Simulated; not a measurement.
# ZrSi3O8: the cell at several levels of theory, part 2 of 3

The system is ZrSi3O8, tetragonal host, a generated structure that needn't be the ground state.

Plane waves. The steps go on from the part before.

### Step 3. Relaxation with r2SCAN

It starts from the cell of step 2.

Contents of input.yaml:

```yaml
crystal:
  lattice:
    - [3.5522228198, 0.0, 0.0]
    - [0.0, 5.7722168743, 0.0]
    - [0.0, 0.0, 6.3556152509]
  atoms:
    - { symbol: Si, position: [0.5, 0.0, 0.5956557262] }
    - { symbol: Si, position: [0.0, 0.7529795474, -0.0758334544] }
    - { symbol: O, position: [0.5, 0.79286048, 0.4138467504] }
    - { symbol: O, position: [0.0, 0.0, 0.0645913301] }
    - { symbol: O, position: [0.0, 0.0, 0.6749981667] }
    - { symbol: O, position: [0.5, 0.7678905758, 0.8333765137] }
    - { symbol: Zr, position: [0.5, 0.5, 0.5493755832] }
    - { symbol: Si, position: [0.0, 0.2470204526, -0.0758334544] }
    - { symbol: O, position: [0.5, 0.20713952, 0.4138467504] }
    - { symbol: O, position: [0.0, 0.5, 0.0707831035] }
    - { symbol: O, position: [0.0, 0.5, 0.7018164709] }
    - { symbol: O, position: [0.5, 0.2321094242, 0.8333765137] }
kpoints:
  mp_grid: { grid: [6, 4, 4] }
hamiltonian:
  xc: r2scan
scf:
  occupations: { method: fermi_dirac, width: 0.02 }
relax:
  f_tol: 0.005
  cell: {}
```

The program printed:

```text
Engine: dft, x86_64-unknown-linux-gnu
Pseudopotentials: kind: paw
Pseudopotential: Si, paw, valence charge 4, recommended cutoff 500 eV (meta_gga), Si.paw
Pseudopotential: O, paw, valence charge 6, recommended cutoff 500 eV (meta_gga), O.paw
Pseudopotential: Zr, paw, valence charge 12, recommended cutoff 500 eV (meta_gga), Zr.paw
Functional definition: r2SCAN
  parameter k0 = 0.174
  parameter k1 = 0.065
  parameter a1 = 4.9479
  exchange = r2scan_x(k0 = k0, k1 = k1, a1 = a1)
  correlation = r2scan_c
Crystal: 12 atoms, lattice volume = 130.317 Å³
Basis set: ecut = 500 eV, 3319 PW (Γ), exchange–correlation on 108×180×192 points (64 copies of the dense FFT grid, shifted against one another)
Bands: 48, of which v1, the nominal top of the filled ones, is band 36 counted from 1 (35 counted from 0)
Symmetry: 4 space group operations
Space group: Pmm2 (ITA 25), of the structure as read, at distance tolerance 5.1e-5 Å
k-points: 36 of 96 (time reversal used)
Non-local potential: Si, projectors of the file, l = 0: 2, l = 1: 2, l = 2: 2
Non-local potential: O, projectors of the file, l = 0: 2, l = 1: 2, l = 2: 1
Non-local potential: Zr, projectors of the file, l = 0: 3, l = 1: 2, l = 2: 2, l = 3: 2
PAW form: soft (Blöchl's): semilocal exchange-correlation on the pseudo side does not see the compensation charge
PAW frozen core: Si, regenerated for the run's functional (the file was generated under x = pbe(κ = 0.804, μ = 0.2195149727645171), c = pbe(β = 0.06672455060314922))
PAW frozen core: O, regenerated for the run's functional (the file was generated under x = pbe(κ = 0.804, μ = 0.2195149727645171), c = pbe(β = 0.06672455060314922))
PAW frozen core: Zr, regenerated for the run's functional (the file was generated under x = pbe(κ = 0.804, μ = 0.2195149727645171), c = pbe(β = 0.06672455060314922))
PAW one-centre angular grid: Si, 302 points (default); XC on 160 Gauss nodes
PAW one-centre angular grid: O, 302 points (default); XC on 160 Gauss nodes
PAW one-centre angular grid: Zr, 590 points (default); XC on 160 Gauss nodes
Initial density: superposition of atomic densities (neutral atoms: chi_scale 0, normalization atom), corrected by the library's trained network
Initial wavefunctions: pseudopotential atomic-orbital guess
Functional: x = r2scan, c = r2scan; τ floored in thin density (d = 2e-4 eV/Å³)
SCF iter   1: F=—  HF=-10672.169331 eV  |F-HF|=—  |Δ(HF+E_count)|=         —  Δρ=1.20e-2  dr2=2.31e-1  dr2_τ=8.49e-1  ethr=1.77e-3  ⟨swp⟩=7.8  Hψ=8526  notcnv=0  defer=27
preconditioner: auto → Resta (q_TF=auto, 2.471 Å⁻¹)  ε∞=3.5  [insulator: Δε(μ)=4.649 eV  Ē_g=17.334 eV  σ=0.020 eV  W_gap=1.00  n_scr=38 (ndim 8)  ℏωp=27.2 eV  f_vac=0.066  D(μ)=0.00/eV (n_scr^D=0)  ε∞_Penn≈3.5]
SCF iter   2: F=—  HF=-10672.568127 eV  |F-HF|=—  |Δ(HF+E_count)|=   3.99e-1  Δρ=6.88e-3  dr2=4.34e-2  dr2_τ=6.14e-3  ethr=3.21e-4  ⟨swp⟩=3.0  Hψ=3581  notcnv=0  defer=153
SCF iter   3: F=—  HF=-10672.565984 eV  |F-HF|=—  |Δ(HF+E_count)|=   2.14e-3  Δρ=2.67e-3  dr2=8.22e-3  dr2_τ=9.88e-4  ethr=6.03e-5  ⟨swp⟩=2.4  Hψ=2738  notcnv=0  defer=45
automatic band count: iteration 3 solves 45 bands in place of 48: the levels show a gap, and the empty bands left out lie too high to hold charge; the band table lists the bands solved (type scf.n_extra_bands for more)
SCF iter   4: F=—  HF=-10672.565208 eV  |F-HF|=—  |Δ(HF+E_count)|=   7.76e-4  Δρ=7.14e-4  dr2=4.83e-4  dr2_τ=1.24e-4  ethr=1.14e-5  ⟨swp⟩=2.2  Hψ=2781  notcnv=0  defer=45
SCF iter   5: F=—  HF=-10672.565230 eV  |F-HF|=—  |Δ(HF+E_count)|=   2.14e-5  Δρ=2.27e-4  dr2=4.85e-5  dr2_τ=4.48e-6  ethr=6.71e-7  ⟨swp⟩=2.0  Hψ=2615  notcnv=0  defer=45
SCF iter   6: F=—  HF=-10672.565281 eV  |F-HF|=—  |Δ(HF+E_count)|=   5.08e-5  Δρ=8.91e-5  dr2=8.35e-6  dr2_τ=1.19e-6  ethr=6.74e-8  ⟨swp⟩=2.0  Hψ=2564  notcnv=0  defer=45
SCF iter   7: F=—  HF=-10672.565280 eV  |F-HF|=—  |Δ(HF+E_count)|=   8.35e-7  Δρ=2.40e-5  dr2=7.18e-7  dr2_τ=8.28e-8  ethr=1.16e-8  ⟨swp⟩=2.0  Hψ=2647  notcnv=0  defer=45
SCF iter   8: F=-10672.565280 eV  HF=-10672.565280 eV  |F-HF|=2.66e-8  |Δ(HF+E_count)|=   2.16e-7  Δρ=8.24e-6  dr2=8.48e-8  dr2_τ=7.06e-9  ethr=1.39e-10  ⟨swp⟩=5.0  Hψ=6508  notcnv=0
SCF 1 converged in 8 iterations: F = -10672.565280 eV  dr2 = 8.48e-8
relax step   1: F+E_penalty+E_count = -10672.56527997 eV  Δ(F+E_penalty+E_count) = +0.000e0 eV  max|allowed force component| = 5.216e-1 eV/Å  Δτ_max = 0.0000 Å  P = -6.141 GPa  Ω = 130.317 Å³  (8 SCF iters, dr2 threshold 1.00e-7 eV, accepted)
[... from here on, the SCF cycles and remarks between the steps are left out ...]
relax step   2: F+E_penalty+E_count = -10672.68863088 eV  Δ(F+E_penalty+E_count) = -1.234e-1 eV  max|allowed force component| = 4.695e-1 eV/Å  Δτ_max = 0.0975 Å  P = -2.245 GPa  Ω = 122.587 Å³  energy of the carried Pulay correction = +4.289e-3 eV  (7 SCF iters, dr2 threshold 1.20e-6 eV, accepted)
relax step   3: F+E_penalty+E_count = -10672.73197385 eV  Δ(F+E_penalty+E_count) = -4.334e-2 eV  max|allowed force component| = 5.636e-1 eV/Å  Δτ_max = 0.0979 Å  P = +2.463 GPa  Ω = 115.552 Å³  energy of the carried Pulay correction = +8.428e-3 eV  (7 SCF iters, dr2 threshold 1.20e-6 eV, accepted)
relax step   4: F+E_penalty+E_count = -10672.74669830 eV  Δ(F+E_penalty+E_count) = -1.472e-2 eV  max|allowed force component| = 2.519e-1 eV/Å  Δτ_max = 0.0524 Å  P = +0.976 GPa  Ω = 118.091 Å³  energy of the carried Pulay correction = +6.907e-3 eV  (6 SCF iters, dr2 threshold 1.20e-6 eV, accepted)
relax step   5: F+E_penalty+E_count = -10672.75339195 eV  Δ(F+E_penalty+E_count) = -6.694e-3 eV  max|allowed force component| = 3.869e-1 eV/Å  Δτ_max = 0.0746 Å  P = -1.022 GPa  Ω = 116.673 Å³  energy of the carried Pulay correction = +7.752e-3 eV  (7 SCF iters, dr2 threshold 1.20e-6 eV, accepted)
relax step   6: F+E_penalty+E_count = -10672.76296583 eV  Δ(F+E_penalty+E_count) = -9.574e-3 eV  max|allowed force component| = 2.121e-1 eV/Å  Δτ_max = 0.0089 Å  P = +0.074 GPa  Ω = 116.174 Å³  energy of the carried Pulay correction = +8.052e-3 eV  (6 SCF iters, dr2 threshold 1.20e-6 eV, accepted)
relax step   7: F+E_penalty+E_count = -10672.76453678 eV  Δ(F+E_penalty+E_count) = -1.571e-3 eV  max|allowed force component| = 1.409e-1 eV/Å  Δτ_max = 0.0057 Å  P = +0.287 GPa  Ω = 115.932 Å³  energy of the carried Pulay correction = +8.198e-3 eV  (4 SCF iters, dr2 threshold 1.20e-6 eV, accepted)
relax step   8: F+E_penalty+E_count = -10672.76603040 eV  Δ(F+E_penalty+E_count) = -1.494e-3 eV  max|allowed force component| = 1.130e-1 eV/Å  Δτ_max = 0.0220 Å  P = +0.023 GPa  Ω = 115.939 Å³  energy of the carried Pulay correction = +8.193e-3 eV  (5 SCF iters, dr2 threshold 1.20e-6 eV, accepted)
relax step   9: F+E_penalty+E_count = -10672.76643499 eV  Δ(F+E_penalty+E_count) = -4.046e-4 eV  max|allowed force component| = 5.123e-2 eV/Å  Δτ_max = 0.0049 Å  P = -0.127 GPa  Ω = 115.860 Å³  energy of the carried Pulay correction = +8.242e-3 eV  (5 SCF iters, dr2 threshold 7.98e-7 eV, accepted)
relax step  10: F+E_penalty+E_count = -10672.76665511 eV  Δ(F+E_penalty+E_count) = -2.201e-4 eV  max|allowed force component| = 1.655e-2 eV/Å  Δτ_max = 0.0016 Å  P = +0.031 GPa  Ω = 115.815 Å³  energy of the carried Pulay correction = +8.269e-3 eV  (4 SCF iters, dr2 threshold 3.33e-7 eV, accepted)
relax step  11: F+E_penalty+E_count = -10672.76665388 eV  Δ(F+E_penalty+E_count) = +1.226e-6 eV  max|allowed force component| = 7.112e-3 eV/Å  Δτ_max = 0.0011 Å  P = +0.000 GPa  Ω = 115.842 Å³  energy of the carried Pulay correction = +8.252e-3 eV  (5 SCF iters, dr2 threshold 1.71e-8 eV, accepted)
relax step  12: F+E_penalty+E_count = -10672.76665283 eV  Δ(F+E_penalty+E_count) = +1.059e-6 eV  max|allowed force component| = 4.238e-3 eV/Å  Δτ_max = 0.0002 Å  P = -0.004 GPa  Ω = 115.850 Å³  energy of the carried Pulay correction = +8.248e-3 eV  (5 SCF iters, dr2 threshold 3.16e-9 eV, accepted)
relax step  13: F+E_penalty+E_count = -10672.75585087 eV  Δ(F+E_penalty+E_count) = +1.080e-2 eV  max|allowed force component| = 5.713e-3 eV/Å  Δτ_max = 0.0000 Å  P = +0.047 GPa  Ω = 115.850 Å³  stress off target by 5.52e-2 GPa  SCF on the basis re-selected at this cell (its energy is not comparable with the rows above)  (7 SCF iters)
relax step  14: F+E_penalty+E_count = -10672.75581814 eV  Δ(F+E_penalty+E_count) = +3.273e-5 eV  max|allowed force component| = 2.627e-3 eV/Å  Δτ_max = 0.0008 Å  P = -0.020 GPa  Ω = 115.912 Å³  energy of the carried Pulay correction = -3.979e-5 eV  (5 SCF iters, dr2 threshold 7.62e-9 eV, accepted)
relax step  15: F+E_penalty+E_count = -10672.75583621 eV  Δ(F+E_penalty+E_count) = -1.807e-5 eV  max|allowed force component| = 2.593e-3 eV/Å  Δτ_max = 0.0000 Å  P = -0.020 GPa  Ω = 115.912 Å³  stress off target by 2.71e-2 GPa  SCF on the basis re-selected at this cell (its energy is not comparable with the rows above)  (5 SCF iters)
basis re-selected at this cell: Δ(F+E_penalty+E_count) = -1.807e-5 eV, ΔP = -0.000 GPa vs the last step (what re-selecting the basis moved, of the pressure what is left beyond the Pulay correction that the steps carried, after the strain that the cell walked since its last selection, with what the two solves' SCF thresholds leave and, on support functions, any second-order correction that the steps lacked; it is no measure of the basis error at this ecutwfc). This SCF's stress stands 2.71e-2 GPa from its target on what of the cell is left free (relax.cell.stress_tol is 5.00e-2 GPa) and its largest allowed force component is 2.59e-3 eV/Å (relax.f_tol is 5.00e-3 eV/Å): within both
SCF converged after 5 iterations
Free energy (F): -10672.755836 eV
Harris-Foulkes:  -10672.755836 eV  (|F-HF|=2.18e-11)
Internal energy: -10672.755836 eV  (E = F + TS)
E sigma→0 (E₀):  -10672.755836 eV
Fermi energy:    10.502663 eV
--- Per-component energies (eV) ---
  E_band       = -138.842545
  E_kinetic    = 1909.953344
  E_local      = -3586.094525  (includes V_loc(G=0)·N_el)
  E_nonlocal   = 517.504347
  E_hartree    = 1278.353971
  E_xc         = -908.146469
  E_vxc        = -1223.687161  (∫ρ·V_xc dr)
  E_paw        = -5812.219907  (= ΣΔE_a)
  E_vpaw       = -388.010038  (= ΣTr[D̂ρ^β])
  E_aug_tail   = 0.008390  (compensation charges beyond the density's cutoff)
  E_vtau       = 74.775168  (kinetic-family band-sum trace: ∫τ·v_τ [+ j·A + Jᵃ·Aᵃ] dr)
  E_ewald      = -4071.465419
  E_core_change = -0.649568  (= ΣΔE_core)
  E_smearing   = -0.000000  (= −TS)
  E_closure    = -0.000000  (closes the sum)
  Σ components = -10672.755836   (vs F -10672.755836, Δ=0.00e0)
--- Forces (eV/Å), atoms counted from 1 ---
  atom   1  Si     0.00000000     0.00000000    -0.00032803
  atom   2  Si     0.00000000     0.00010054    -0.00098693
  atom   3  O      0.00000000    -0.00167938    -0.00031656
  atom   4  O      0.00000000     0.00000000     0.00114531
  atom   5  O      0.00000000     0.00000000     0.00108120
  atom   6  O      0.00000000    -0.00041962     0.00062197
  atom   7  Zr     0.00000000     0.00000000     0.00259481
  atom   8  Si     0.00000000    -0.00010054    -0.00098693
  atom   9  O      0.00000000     0.00167938    -0.00031656
  atom  10  O      0.00000000     0.00000000    -0.00245657
  atom  11  O      0.00000000     0.00000000    -0.00065783
  atom  12  O      0.00000000     0.00041962     0.00062197
  max |Σ_I F_I| component: 1.59e-5 eV/Å
--- Stress (GPa, compression-positive) ---
       -0.021529       0.000000       0.000000
        0.000000      -0.027065       0.000000
        0.000000       0.000000      -0.010214
  P = ⅓ Tr σ = -0.0196 GPa (-0.196 kbar)
--- Band table (eV; the first three rows and the last of 36) ---
  k-point 0: bands = ["-40.3625", "-18.4975", "-18.1922", "-17.8163", "-13.4723", "-11.5913", "-11.3578", "-10.6486", "-10.3177", "-9.9815", "-9.7928", "-8.5018", "0.4153", "0.5729", "1.4615", "1.9725", "2.4502", "2.5383", "2.8618", "2.9233", "3.3922", "3.7341", "4.6693", "4.7033", "5.3465", "5.3864", "5.8143", "6.2530", "6.3011", "6.6320", "6.7429", "7.0536", "7.4910", "7.7448", "7.9720", "8.1765", "12.7056", "13.5867", "14.4719", "14.8337", "15.1797", "15.8938", "16.6469", "17.1737", "17.6508", "19.1777", "19.3473", "19.5717"]
[... 3 lines left out ...]
--- Relaxed structure (13 steps of the walk, 13 accepted, 2 SCFs on fresh bases) ---
  F+E_penalty+E_count = -10672.75583621 eV   max|allowed force component| = 2.593e-3 eV/Å   (the final SCF, on the basis selected at the relaxed cell)
  cell:  # Å, volume = 115.9124 Å³
    - [3.4697056144913803, 0.0, 0.0]
    - [0.0, 5.813658096327033, 0.0]
    - [0.0, 0.0, 5.74629159700828]
  atoms:
    - { symbol: Si, position: [0.5, -2.3478894593184062e-20, 0.5788989757746976] }
    - { symbol: Si, position: [3.247408307770193e-36, 0.7525721269857316, -0.05811936974348923] }
    - { symbol: O, position: [0.5, 0.7945894253930917, 0.38382376426426207] }
    - { symbol: O, position: [3.247408307770193e-36, -2.3478894593184062e-20, 0.08563925816303485] }
    - { symbol: O, position: [3.247408307770193e-36, -2.3478894593184062e-20, 0.6629770881507314] }
    - { symbol: O, position: [0.5, 0.7656605816062821, 0.8430552460747117] }
    - { symbol: Zr, position: [0.5, 0.5, 0.5220002179039649] }
    - { symbol: Si, position: [3.247408307770193e-36, 0.2474278730142687, -0.05811936974348923] }
    - { symbol: O, position: [0.5, 0.20541057460690848, 0.38382376426426207] }
    - { symbol: O, position: [3.247408307770193e-36, 0.5, 0.10935339135637967] }
    - { symbol: O, position: [3.247408307770193e-36, 0.5, 0.7036117874602235] }
    - { symbol: O, position: [0.5, 0.23433941839371808, 0.8430552460747117] }
```

It took 45 s on 1 × NVIDIA H100 80GB HBM3 with 2 threads of AMD EPYC 7R13 (Zen 3), shared host; peak host memory 1.2 GiB.

The path of the relaxation:

| step | energy change (meV/atom) | largest force (eV/Å) | pressure (GPa) | volume (Å³/atom) |
| --- | --- | --- | --- | --- |
| 1 | 0.0 | 0.5216 | -6.14 | 10.860 |
| 2 | -10.3 | 0.4695 | -2.24 | 10.216 |
| 3 | -13.9 | 0.5636 | 2.46 | 9.629 |
| 4 | -15.1 | 0.2519 | 0.98 | 9.841 |
| 5 | -15.7 | 0.3869 | -1.02 | 9.723 |
| 6 | -16.5 | 0.2121 | 0.07 | 9.681 |
| 7 | -16.6 | 0.1409 | 0.29 | 9.661 |
| 8 | -16.7 | 0.1130 | 0.02 | 9.662 |
| 9 | -16.8 | 0.0512 | -0.13 | 9.655 |
| 10 | -16.8 | 0.0166 | 0.03 | 9.651 |
| 11 | -16.8 | 0.0071 | 0.00 | 9.653 |
| 12 | -16.8 | 0.0042 | 0.00 | 9.654 |
| 13 | -15.9 | 0.0057 | 0.05 | 9.654 |
| 14 | -15.9 | 0.0026 | -0.02 | 9.659 |
| 15 | -15.9 | 0.0026 | -0.02 | 9.659 |

Step 13 solves the same cell on a plane-wave basis chosen anew, so the energy can jump there without a move.

The table lists every geometry solved, with passes on a fresh basis, whose energies don't compare exactly with the rows above.

Edges and angles are those of the input's own cell, so that the axes keep their names.

|  | before | after | change |
| --- | --- | --- | --- |
| a (Å) | 3.552 | 3.470 | -2.32 % |
| b (Å) | 5.772 | 5.814 | +0.72 % |
| c (Å) | 6.356 | 5.746 | -9.59 % |
| α (°) | 90.000 | 90.000 | +0.00 % |
| β (°) | 90.000 | 90.000 | +0.00 % |
| γ (°) | 90.000 | 90.000 | +0.00 % |
| volume (Å³/atom) | 10.860 | 9.659 | -11.05 % |
| shortest distance (Å) | 1.663 | 1.638 | -1.50 % |
| space group | Pmm2 | Pmm2 | same |

[end of part 2 of 3]
